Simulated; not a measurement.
**Th2Ge3 (P-6m2): zero-pressure volume and bulk modulus with LDA**

The task here is to estimate one member of a computed series from the others.

Method: DFT LDA, scalar-relativistic, plane waves, PAW.

7 further runs of the same task are left out: 7 set aside as unsound or not needed.

## The structure to begin with

The structure is hexagonal, space group P-6m2 (No. 187). The conventional cell has a = 4.308 Å, b = 4.308 Å, c = 7.900 Å, α = 90.00°, β = 90.00°, γ = 120.00°. Ge (site symmetry -6m2) has 3 Ge at 2.49 Å as nearest neighbours. Around Ge (site symmetry -6m2) lie 6 Th at 3.11 Å. Th (site symmetry 3m) is surrounded by 9 Ge at 3.11 to 3.25 Å.

Coordinates:

```
Ge Th
1.0
     4.30817    0.00000    0.00000
    -2.15408    3.73098    0.00000
     0.00000    0.00000    7.89987
Ge Th
3 2
Direct
  0.33333 0.66667 0.50000
  0.66667 0.33333 0.00000
  0.66667 0.33333 0.50000
  0.00000 0.00000 0.23537
  0.00000 0.00000 0.76463
```

An earlier run at PBE left this cell at 25.396 Å³/atom and 0.00 GPa (6×6×4 mesh), no gap.

Set-up of the first run:

Input file input.yaml:

```yaml
crystal:
  lattice:
    - [4.3081655293, 0.0, 0.0]
    - [-2.1540827647, 3.7309807921, 0.0]
    - [0.0, 0.0, 7.8998658814]
  atoms:
    - { symbol: Ge, position: [0.3333333333, 0.6666666667, 0.5] }
    - { symbol: Ge, position: [0.6666666667, 0.3333333333, 0.0] }
    - { symbol: Ge, position: [0.6666666667, 0.3333333333, 0.5] }
    - { symbol: Th, position: [0.0, 0.0, 0.2353685707] }
    - { symbol: Th, position: [0.0, 0.0, 0.7646314293] }
basis:
  ecutwfc: 420
  ecutrho_ratio: 4
kpoints:
  mp_grid: { grid: [6, 6, 4] }
hamiltonian:
  xc: lda
scf:
  occupations: { method: gaussian, width: 0.05 }
output:
  forces: true
  stress: true
  eigenvalues: true
relax:
  f_tol: 0.02
  max_steps: 40
  cell: { stress_tol: 0.2, fix: [volume] }
```

Run with:

```console
$ dft run input.yaml --threads 8 --pin off --max-ram 12288MiB --backend cpu --events-out ev --progress --plain --runs-dir out
```

Among the steps run: At the given cell; Stepping to 24.541 Å³/atom; Stepping to 23.999 Å³/atom; Volume × 1.02 of the new zero; Volume × 1.04 of the new zero; Volume × 1.06 of the new zero; Volume × 1.08 of the new zero.

One table of the session follows, with a row left open; its other results are not shown here.

It belongs to the step «Energy and pressure against volume». 

```
volume (Å³/atom)  energy (meV/atom)  pressure (GPa)
          23.999               0.00           -0.32
          24.479               3.71           -2.12
          24.959                  ?               ?
          25.439              25.91           -5.17
          25.919              43.37           -6.47
```

Q: Estimate the row for volume (Å³/atom) = 24.959 from the others.

Worked estimate for «energy (meV/atom)». A straight line through the neighbours (24.479, 3.71) and (25.439, 25.91) gives 3.71 + (25.91 − 3.71) × (24.959 − 24.479) / (25.439 − 24.479) = 14.81; a parabola fitted to 4 rows on both sides gives 12.52.

The run gave: energy (meV/atom): 12.54; pressure (GPa): -3.73. In «energy (meV/atom)» the line misses by +2.27 and the parabola by -0.02.

Wall time of the runs with 5 atoms in the input, where recorded: PBE fixed-volume relaxation, 3.2 s; LDA fixed-volume relaxation (7 runs), 3 to 7.5 s each. They ran on 8 threads of Arm Neoverse V2. Each time covers all that its run computed. The hosts were shared, and the program was a development build.
